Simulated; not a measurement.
# Mg2ZnS3: one candidate of a structure search, part 2 of 4

The task: take a trial cell of Mg2ZnS3 to zero force and stress, then test the end with a random kick.

DFT PBE, scalar-relativistic, plane waves, PAW.

**3. A loose first relaxation**

File input.yaml:

```yaml
crystal:
  lattice:
    - [3.83320627, 0.0, 0.0]
    - [-1.91660314, 3.31965401, 0.0]
    - [0.0, 0.0, 9.38939945]
  atoms:
    - { symbol: Mg, position: [0.66666667, 0.33333333, 0.83333333] }
    - { symbol: Mg, position: [0.33333333, 0.66666667, 0.16666667] }
    - { symbol: Zn, position: [0.0, 0.0, 0.5] }
    - { symbol: S, position: [0.33333333, 0.66666667, 0.66666667] }
    - { symbol: S, position: [0.66666667, 0.33333333, 0.33333333] }
    - { symbol: S, position: [0.0, 0.0, 0.0] }
basis:
  ecutwfc: 420
kpoints:
  mp_grid: { grid: [6, 6, 2] }
hamiltonian:
  xc: pbe
scf:
  occupations: { method: gaussian, width: 0.1 }
  lower_state_search: "off"
output:
  forces: true
  stress: true
  eigenvalues: true
relax:
  adjacent_minimum: "off"
  f_tol: 0.04
  max_steps: 70
  cell: { stress_tol: 0.4 }
```

Command:

```sh
$ dft run input.yaml --threads 1 --pin off --max-ram 2560MiB --backend cpu --events-out ev --progress --plain --runs-dir out
```

The program printed:

```text
Warning: RAYON_NUM_THREADS=1 ignored (pool sized by the plan → 1); use --threads N
Engine: dft, aarch64-unknown-linux-gnu
Pseudopotentials: kind: paw
Pseudopotential: Mg, paw, valence charge 10, recommended cutoff 420 eV (normal), Mg.paw
Pseudopotential: Zn, paw, valence charge 12, recommended cutoff 420 eV (normal), Zn.paw
Pseudopotential: S, paw, valence charge 6, recommended cutoff 420 eV (normal), S.paw
Functional definition: PBE
  parameter kappa = 0.804
  parameter beta = 0.06672455060314922
  exchange = pbe_x(kappa = kappa, mu = beta*pi^2/3)
  correlation = pbe_c(beta = beta)
Crystal: 6 atoms, lattice volume = 119.479 Å³
Basis set: ecut = 420 eV, 2287 PW (Γ), exchange–correlation on 54×54×128 points (8 copies of the dense FFT grid, shifted against one another)
Bands: 31, of which v1, the nominal top of the filled ones, is band 25 counted from 1 (24 counted from 0)
Symmetry: 12 space group operations
Space group: P-3m1 (ITA 164), of the structure as read, at distance tolerance 4.9e-5 Å
k-points: 14 of 72
Non-local potential: Mg, projectors of the file, l = 0: 3, l = 1: 2, l = 2: 1
Non-local potential: Zn, projectors of the file, l = 0: 2, l = 1: 2, l = 2: 3, l = 3: 1
Non-local potential: S, projectors of the file, l = 0: 2, l = 1: 2, l = 2: 2
PAW form: soft (Blöchl's): semilocal exchange-correlation on the pseudo side does not see the compensation charge
PAW one-centre angular grid: Mg, 110 points (default); XC on 64 Gauss nodes
PAW one-centre angular grid: Zn, 590 points (default); XC on 64 Gauss nodes
PAW one-centre angular grid: S, 110 points (default); XC on 64 Gauss nodes
Initial density: superposition of atomic densities (neutral atoms: chi_scale 0, normalization atom), corrected by the library's trained network
Initial wavefunctions: pseudopotential atomic-orbital guess
Functional: x = pbe(κ = 0.804, μ = 0.2195149727645171), c = pbe(β = 0.06672455060314922)
SCF iter   1: F=—  HF=-9879.113927 eV  |F-HF|=—  |Δ(HF+E_count)|=         —  Δρ=7.96e-4  dr2=3.37e-3  ethr=1.77e-3  ⟨swp⟩=6.4  Hψ=1944  notcnv=0
preconditioner: auto → Resta (q_TF=auto, 2.360 Å⁻¹)  ε∞=5.1  [insulator: Δε(μ)=1.331 eV  Ē_g=9.769 eV  σ=0.100 eV  W_gap=1.00  n_scr=36 (ndim 8)  ℏωp=19.8 eV  f_vac=0.000  D(μ)=0.00/eV (n_scr^D=0)  ε∞_Penn≈5.1]
SCF iter   2: F=—  HF=-9879.111795 eV  |F-HF|=—  |Δ(HF+E_count)|=   2.13e-3  Δρ=4.95e-4  dr2=1.11e-3  ethr=6.73e-6  ⟨swp⟩=1.9  Hψ=699  notcnv=0  defer=1
SCF iter   3: F=—  HF=-9879.111594 eV  |F-HF|=—  |Δ(HF+E_count)|=   2.00e-4  Δρ=2.58e-4  dr2=1.77e-4  ethr=2.22e-6  ⟨swp⟩=2.9  Hψ=752  notcnv=0  defer=1
SCF iter   4: F=—  HF=-9879.111538 eV  |F-HF|=—  |Δ(HF+E_count)|=   5.61e-5  Δρ=1.13e-4  dr2=2.10e-5  ethr=3.55e-7  ⟨swp⟩=3.0  Hψ=781  notcnv=0  defer=1
SCF iter   5: F=—  HF=-9879.111450 eV  |F-HF|=—  |Δ(HF+E_count)|=   8.81e-5  Δρ=7.83e-5  dr2=3.69e-6  ethr=4.20e-8  ⟨swp⟩=2.0  Hψ=734  notcnv=0  defer=1
SCF iter   6: F=—  HF=-9879.111447 eV  |F-HF|=—  |Δ(HF+E_count)|=   2.79e-6  Δρ=2.00e-5  dr2=5.68e-7  ethr=7.39e-9  ⟨swp⟩=2.0  Hψ=608  notcnv=0  defer=1
SCF iter   7: F=-9879.111447 eV  HF=-9879.111447 eV  |F-HF|=9.50e-9  |Δ(HF+E_count)|=   9.61e-8  Δρ=5.57e-6  dr2=3.08e-8  ethr=2.00e-10  ⟨swp⟩=8.6  Hψ=1920  notcnv=0
SCF 1 converged in 7 iterations: F = -9879.111447 eV  dr2 = 3.08e-8
relax step   1: F+E_penalty+E_count = -9879.11144735 eV  Δ(F+E_penalty+E_count) = +0.000e0 eV  max|allowed force component| = 3.141e-1 eV/Å  Δτ_max = 0.0000 Å  P = -7.637 GPa  Ω = 119.479 Å³  (7 SCF iters, dr2 threshold 1.00e-7 eV, accepted)
Crystal: 6 atoms, lattice volume = 104.190 Å³
Basis set: ecut = 420 eV, 2021 PW (Γ), exchange–correlation on 54×54×128 points (8 copies of the dense FFT grid, shifted against one another)
Initial density: handed on by an earlier stage of this run
Initial wavefunctions: those handed on with the density
iter 1 solved again at ethr=1.26e-4 eV; its pass at ethr=3.10e-3 eV (dr2=6.28e-2 eV) is discarded
SCF iter   1: F=—  HF=-9879.535588 eV  |F-HF|=—  |Δ(HF+E_count)|=         —  Δρ=4.87e-3  dr2=6.21e-2  ethr=1.26e-4  ⟨swp⟩=1.0  Hψ=2149  notcnv=0
preconditioner: auto → Resta (q_TF=auto, 2.414 Å⁻¹)  ε∞=5.2  [insulator: Δε(μ)=1.618 eV  Ē_g=10.331 eV  σ=0.100 eV  W_gap=1.00  n_scr=24 (ndim 8)  ℏωp=21.2 eV  f_vac=0.000  D(μ)=0.00/eV (n_scr^D=0)  ε∞_Penn≈5.2]
SCF iter   2: F=—  HF=-9879.522002 eV  |F-HF|=—  |Δ(HF+E_count)|=   1.36e-2  Δρ=2.71e-3  dr2=1.41e-2  ethr=1.24e-4  ⟨swp⟩=2.0  Hψ=547  notcnv=0
SCF iter   3: F=—  HF=-9879.519960 eV  |F-HF|=—  |Δ(HF+E_count)|=   2.04e-3  Δρ=8.32e-4  dr2=9.62e-4  ethr=2.81e-5  ⟨swp⟩=2.0  Hψ=548  notcnv=0
SCF iter   4: F=—  HF=-9879.520141 eV  |F-HF|=—  |Δ(HF+E_count)|=   1.81e-4  Δρ=3.38e-4  dr2=7.73e-5  ethr=1.92e-6  ⟨swp⟩=2.0  Hψ=658  notcnv=0
SCF iter   5: F=—  HF=-9879.520166 eV  |F-HF|=—  |Δ(HF+E_count)|=   2.47e-5  Δρ=1.47e-4  dr2=1.66e-5  ethr=1.55e-7  ⟨swp⟩=2.0  Hψ=635  notcnv=0
SCF iter   6: F=—  HF=-9879.520162 eV  |F-HF|=—  |Δ(HF+E_count)|=   3.32e-6  Δρ=3.84e-5  dr2=1.48e-6  ethr=3.31e-8  ⟨swp⟩=2.0  Hψ=647  notcnv=0
SCF iter   7: F=-9879.520163 eV  HF=-9879.520163 eV  |F-HF|=4.15e-9  |Δ(HF+E_count)|=   4.18e-7  Δρ=8.62e-6  dr2=1.07e-7  ethr=1.20e-9  ⟨swp⟩=6.3  Hψ=1950  notcnv=0
SCF 2 converged in 7 iterations: F = -9879.520163 eV  dr2 = 1.07e-7
relax step   2: F+E_penalty+E_count = -9879.52016276 eV  Δ(F+E_penalty+E_count) = -4.087e-1 eV  max|allowed force component| = 1.180e-1 eV/Å  Δτ_max = 0.0716 Å  P = +0.539 GPa  Ω = 104.190 Å³  energy of the carried Pulay correction = +2.124e-3 eV  (7 SCF iters, dr2 threshold 6.00e-7 eV, accepted)
Crystal: 6 atoms, lattice volume = 104.891 Å³
Basis set: ecut = 420 eV, 2071 PW (Γ), exchange–correlation on 54×54×128 points (8 copies of the dense FFT grid, shifted against one another)
iter 1 solved again at ethr=5.07e-6 eV; its pass at ethr=3.10e-3 eV (dr2=2.53e-3 eV) is discarded
SCF iter   1: F=—  HF=-9879.522564 eV  |F-HF|=—  |Δ(HF+E_count)|=         —  Δρ=2.03e-3  dr2=2.69e-3  ethr=5.07e-6  ⟨swp⟩=3.3  Hψ=2282  notcnv=0
preconditioner: auto → Resta (q_TF=auto, 2.411 Å⁻¹)  ε∞=5.2  [insulator: Δε(μ)=1.562 eV  Ē_g=10.333 eV  σ=0.100 eV  W_gap=1.00  n_scr=24 (ndim 8)  ℏωp=21.1 eV  f_vac=0.000  D(μ)=0.00/eV (n_scr^D=0)  ε∞_Penn≈5.2]
SCF iter   2: F=—  HF=-9879.522520 eV  |F-HF|=—  |Δ(HF+E_count)|=   4.45e-5  Δρ=1.13e-3  dr2=8.98e-4  ethr=5.07e-6  ⟨swp⟩=1.1  Hψ=435  notcnv=0
SCF iter   3: F=—  HF=-9879.522654 eV  |F-HF|=—  |Δ(HF+E_count)|=   1.34e-4  Δρ=4.26e-4  dr2=1.44e-4  ethr=1.80e-6  ⟨swp⟩=2.1  Hψ=648  notcnv=0
SCF iter   4: F=—  HF=-9879.522549 eV  |F-HF|=—  |Δ(HF+E_count)|=   1.05e-4  Δρ=1.34e-4  dr2=2.74e-5  ethr=2.88e-7  ⟨swp⟩=2.0  Hψ=630  notcnv=0
SCF iter   5: F=—  HF=-9879.522546 eV  |F-HF|=—  |Δ(HF+E_count)|=   3.70e-6  Δρ=3.96e-5  dr2=3.31e-6  ethr=5.48e-8  ⟨swp⟩=2.1  Hψ=630  notcnv=0
SCF iter   6: F=-9879.522545 eV  HF=-9879.522545 eV  |F-HF|=1.50e-8  |Δ(HF+E_count)|=   4.85e-7  Δρ=7.27e-6  dr2=6.87e-8  ethr=1.20e-9  ⟨swp⟩=3.7  Hψ=1936  notcnv=0
SCF 3 converged in 6 iterations: F = -9879.522545 eV  dr2 = 6.87e-8
relax step   3: F+E_penalty+E_count = -9879.52254509 eV  Δ(F+E_penalty+E_count) = -2.382e-3 eV  max|allowed force component| = 1.018e-1 eV/Å  Δτ_max = 0.0305 Å  P = -0.025 GPa  Ω = 104.891 Å³  energy of the carried Pulay correction = +2.021e-3 eV  (6 SCF iters, dr2 threshold 6.00e-7 eV, accepted)
Crystal: 6 atoms, lattice volume = 105.046 Å³
Basis set: ecut = 420 eV, 2045 PW (Γ), exchange–correlation on 54×54×128 points (8 copies of the dense FFT grid, shifted against one another)
iter 1 solved again at ethr=1.04e-6 eV; its pass at ethr=3.10e-3 eV (dr2=5.21e-4 eV) is discarded
SCF iter   1: F=—  HF=-9879.524346 eV  |F-HF|=—  |Δ(HF+E_count)|=         —  Δρ=9.67e-4  dr2=5.61e-4  ethr=1.04e-6  ⟨swp⟩=2.1  Hψ=2081  notcnv=0
preconditioner: auto → Resta (q_TF=auto, 2.411 Å⁻¹)  ε∞=5.2  [insulator: Δε(μ)=1.592 eV  Ē_g=10.322 eV  σ=0.100 eV  W_gap=1.00  n_scr=24 (ndim 8)  ℏωp=21.1 eV  f_vac=0.000  D(μ)=0.00/eV (n_scr^D=0)  ε∞_Penn≈5.2]
SCF iter   2: F=—  HF=-9879.524329 eV  |F-HF|=—  |Δ(HF+E_count)|=   1.73e-5  Δρ=5.40e-4  dr2=1.99e-4  ethr=1.04e-6  ⟨swp⟩=1.0  Hψ=434  notcnv=0
SCF iter   3: F=—  HF=-9879.524363 eV  |F-HF|=—  |Δ(HF+E_count)|=   3.37e-5  Δρ=2.19e-4  dr2=3.67e-5  ethr=3.98e-7  ⟨swp⟩=2.1  Hψ=649  notcnv=0
SCF iter   4: F=—  HF=-9879.524343 eV  |F-HF|=—  |Δ(HF+E_count)|=   2.01e-5  Δρ=5.72e-5  dr2=5.53e-6  ethr=7.34e-8  ⟨swp⟩=2.0  Hψ=629  notcnv=0
SCF iter   5: F=—  HF=-9879.524342 eV  |F-HF|=—  |Δ(HF+E_count)|=   4.04e-7  Δρ=1.97e-5  dr2=6.07e-7  ethr=1.11e-8  ⟨swp⟩=2.3  Hψ=621  notcnv=0
SCF iter   6: F=-9879.524342 eV  HF=-9879.524342 eV  |F-HF|=1.16e-10  |Δ(HF+E_count)|=   1.04e-7  Δρ=3.32e-6  dr2=1.25e-8  ethr=1.20e-9  ⟨swp⟩=5.3  Hψ=1787  notcnv=0
SCF 4 converged in 6 iterations: F = -9879.524342 eV  dr2 = 1.25e-8
relax step   4: F+E_penalty+E_count = -9879.52434225 eV  Δ(F+E_penalty+E_count) = -1.797e-3 eV  max|allowed force component| = 8.607e-3 eV/Å  Δτ_max = 0.0143 Å  P = -0.134 GPa  Ω = 105.046 Å³  energy of the carried Pulay correction = +1.998e-3 eV  (6 SCF iters, dr2 threshold 6.00e-7 eV, accepted)
Basis set: ecut = 420 eV, 2045 PW (Γ), exchange–correlation on 50×50×120 points (8 copies of the dense FFT grid, shifted against one another)
Initial wavefunctions: pseudopotential atomic-orbital guess (no wavefunctions were taken with the density)
iter 1 solved again at ethr=9.03e-8 eV; its pass at ethr=3.10e-3 eV (dr2=4.51e-5 eV) is discarded
SCF iter   1: F=—  HF=-9879.522153 eV  |F-HF|=—  |Δ(HF+E_count)|=         —  Δρ=1.24e-4  dr2=4.87e-6  ethr=9.03e-8  ⟨swp⟩=3.0  Hψ=2994  notcnv=0
preconditioner: auto → Resta (q_TF=auto, 2.411 Å⁻¹)  ε∞=5.2  [insulator: Δε(μ)=1.594 eV  Ē_g=10.325 eV  σ=0.100 eV  W_gap=1.00  n_scr=24 (ndim 8)  ℏωp=21.1 eV  f_vac=0.000  D(μ)=0.00/eV (n_scr^D=0)  ε∞_Penn≈5.2]
SCF iter   2: F=—  HF=-9879.522202 eV  |F-HF|=—  |Δ(HF+E_count)|=   4.88e-5  Δρ=1.82e-4  dr2=1.74e-5  ethr=9.74e-9  ⟨swp⟩=2.0  Hψ=643  notcnv=0
SCF iter   3: F=—  HF=-9879.522201 eV  |F-HF|=—  |Δ(HF+E_count)|=   4.47e-7  Δρ=3.53e-5  dr2=5.53e-7  ethr=9.74e-9  ⟨swp⟩=2.0  Hψ=629  notcnv=0
SCF iter   4: F=—  HF=-9879.522200 eV  |F-HF|=—  |Δ(HF+E_count)|=   1.08e-6  Δρ=5.45e-6  dr2=8.87e-9  ethr=1.11e-9  ⟨swp⟩=2.0  Hψ=642  notcnv=0
SCF iter   5: F=-9879.522200 eV  HF=-9879.522200 eV  |F-HF|=7.09e-10  |Δ(HF+E_count)|=   7.84e-8  Δρ=1.04e-6  dr2=3.78e-10  ethr=7.68e-12  ⟨swp⟩=5.9  Hψ=1703  notcnv=0
SCF 5 converged in 5 iterations: F = -9879.522200 eV  dr2 = 3.78e-10
relax step   5: F+E_penalty+E_count = -9879.52220032 eV  Δ(F+E_penalty+E_count) = +2.142e-3 eV  max|allowed force component| = 8.081e-3 eV/Å  Δτ_max = 0.0000 Å  P = -0.133 GPa  Ω = 105.046 Å³  stress off target by 2.69e-1 GPa  SCF on the basis re-selected at this cell (its energy is not comparable with the rows above)  (5 SCF iters)
basis re-selected at this cell: Δ(F+E_penalty+E_count) = +2.142e-3 eV, ΔP = +0.001 GPa vs the last step (what re-selecting the basis moved, of the pressure what is left beyond the Pulay correction that the steps carried, after the strain that the cell walked since its last selection, with what the two solves' SCF thresholds leave and, on support functions, any second-order correction that the steps lacked; it is no measure of the basis error at this ecutwfc). The dense FFT grid was sized anew with the basis: this SCF ran on 25×25×60 points, the steps before it on 27×27×64, so part of this shift can come from that change (see relax.cell in the input reference). This SCF's stress stands 2.69e-1 GPa from its target on what of the cell is left free (relax.cell.stress_tol is 4.00e-1 GPa) and its largest allowed force component is 8.08e-3 eV/Å (relax.f_tol is 4.00e-2 eV/Å): within both
SCF converged after 5 iterations
Free energy (F): -9879.522200 eV
Harris-Foulkes:  -9879.522200 eV  (|F-HF|=7.09e-10)
Internal energy: -9879.522200 eV  (E = F + TS)
E sigma→0 (E₀):  -9879.522200 eV
Fermi energy:    7.553238 eV
--- Per-component energies (eV) ---
  E_band       = -629.456115
  E_kinetic    = 607.518085
  E_local      = -5224.287871  (includes V_loc(G=0)·N_el)
  E_nonlocal   = 892.910189
  E_hartree    = 1981.062396
  E_xc         = -488.542559
  E_vxc        = -391.963765  (∫ρ·V_xc dr)
  E_paw        = -4218.162512  (= ΣΔE_a)
  E_vpaw       = -475.757476  (= ΣTr[D̂ρ^β])
  E_aug_tail   = -0.000366  (compensation charges beyond the density's cutoff)
  E_ewald      = -3430.019564
  E_smearing   = -0.000000  (= −TS)
  E_closure    = -0.000000  (closes the sum)
  Σ components = -9879.522200   (vs F -9879.522200, Δ=0.00e0)
--- Forces (eV/Å), atoms counted from 1 ---
  atom   1  Mg     0.00000000    -0.00000000     0.00290793
  atom   2  Mg    -0.00000000     0.00000000    -0.00290793
  atom   3  Zn     0.00000000     0.00000000     0.00000000
  atom   4  S      0.00000000    -0.00000000    -0.00808067
  atom   5  S     -0.00000000     0.00000000     0.00808067
  atom   6  S      0.00000000    -0.00000000     0.00000000
  max |Σ_I F_I| component: 9.54e-18 eV/Å
--- Stress (GPa, compression-positive) ---
       -0.268507      -0.000000       0.000000
       -0.000000      -0.268507       0.000000
        0.000000       0.000000       0.137625
  P = ⅓ Tr σ = -0.1331 GPa (-1.331 kbar)
--- Band table (eV; the first three rows and the last of 14) ---
  k-point 0: bands = ["-68.1235", "-68.1233", "-34.8804", "-34.8772", "-34.8756", "-34.8756", "-34.8752", "-34.8752", "-6.1535", "-5.2274", "-5.1059", "0.7494", "0.7597", "0.7597", "1.0104", "1.0104", "2.6925", "2.8165", "6.1638", "6.1638", "6.5952", "6.5952", "6.6563", "6.6563", "6.6673", "9.6542", "11.1949", "11.3947", "13.3196", "13.3196", "14.0959"]
  k-point 1: bands = ["-68.1235", "-68.1233", "-34.8804", "-34.8772", "-34.8756", "-34.8756", "-34.8752", "-34.8752", "-5.9688", "-5.7508", "-4.7264", "0.6535", "0.7597", "0.7597", "1.0104", "1.0104", "1.8989", "4.7858", "5.0940", "6.2321", "6.2321", "6.4249", "6.4249", "6.7565", "6.7565", "10.6655", "11.0184", "11.3684", "13.1011", "13.1011", "14.1418"]
  k-point 2: bands = ["-68.1234", "-68.1233", "-34.8801", "-34.8775", "-34.8765", "-34.8763", "-34.8759", "-34.8754", "-5.9061", "-5.0513", "-4.9603", "0.7307", "0.7861", "0.8263", "0.9848", "1.0112", "2.7201", "3.0722", "5.0088", "5.1269", "5.6602", "5.7468", "6.2931", "6.5998", "6.6041", "10.6836", "11.4932", "12.3841", "12.9183", "13.3423", "13.7959"]
  k-point 13: bands = ["-68.1232", "-68.1232", "-34.8793", "-34.8793", "-34.8793", "-34.8782", "-34.8775", "-34.8775", "-4.5117", "-4.5117", "-4.4335", "0.8273", "0.8273", "0.9639", "1.0063", "1.0063", "2.1392", "2.8169", "2.8169", "3.8420", "4.0828", "4.0828", "4.7908", "5.3856", "5.3856", "10.4239", "12.0277", "12.0277", "13.2556", "13.3371", "13.3371"]
--- Relaxed structure (4 steps of the walk, 4 accepted, 1 SCFs on fresh bases) ---
  F+E_penalty+E_count = -9879.52220032 eV   max|allowed force component| = 8.081e-3 eV/Å   (the final SCF, on the basis selected at the relaxed cell)
  cell:  # Å, volume = 105.0461 Å³
    - [3.680116432503989, 2.7714609896190568e-9, -1.0573793967939278e-17]
    - [-1.84005821865215, 3.1870743180472845, -1.0573793967939261e-17]
    - [-2.5900399850924522e-17, -4.486080855617197e-17, 8.956250958004487]
  atoms:
    - { symbol: Mg, position: [0.6666666666666666, 0.33333333333333337, 0.8314104590847445] }
    - { symbol: Mg, position: [0.33333333333333337, 0.6666666666666666, 0.16858954091525527] }
    - { symbol: Zn, position: [-1.5407439555097887e-33, 0.0, 0.5] }
    - { symbol: S, position: [0.33333333333333337, 0.6666666666666666, 0.6610890017735556] }
    - { symbol: S, position: [0.6666666666666666, 0.33333333333333337, 0.3389109982264444] }
    - { symbol: S, position: [-9.171608800737605e-35, -2.336754918292012e-34, 2.4633786718230873e-19] }
```

Run time: 16 s. Hardware: 1 thread of Arm Neoverse V1, shared host; peak memory 0.38 GiB.

Relaxation path:

| step | energy from step 1 (eV/cell) | largest force component (eV/Å) | pressure (GPa) | volume (Å³) |
| --- | --- | --- | --- | --- |
| 1 | 0.0000 | 0.3141 | -7.64 | 119.48 |
| 2 | -0.4087 | 0.1180 | 0.54 | 104.19 |
| 3 | -0.4111 | 0.1018 | -0.03 | 104.89 |
| 4 | -0.4129 | 0.0086 | -0.13 | 105.05 |
| 5 | -0.4108 | 0.0081 | -0.13 | 105.05 |

Step 1 is the start. Step 5 repeats the geometry before it on a plane-wave basis chosen anew for that cell, so its energy need not be comparable with the rows above.

|  | before | after | change |
| --- | --- | --- | --- |
| a (Å) | 3.833 | 3.680 | -4.0 % |
| b (Å) | 3.833 | 3.680 | -4.0 % |
| c (Å) | 9.389 | 8.956 | -4.6 % |
| volume (Å³/atom) | 19.91 | 17.51 | -12.1 % |
| shortest distance (Å) | 2.710 | 2.568 | -5.2 % |
| space group (0.01 Å) | P-3m1 | P-3m1 | same |

Forces and stress were held to the start's 12 operations: a distortion of lower symmetry was not tested.

(Part 2 of 4 ends here.)
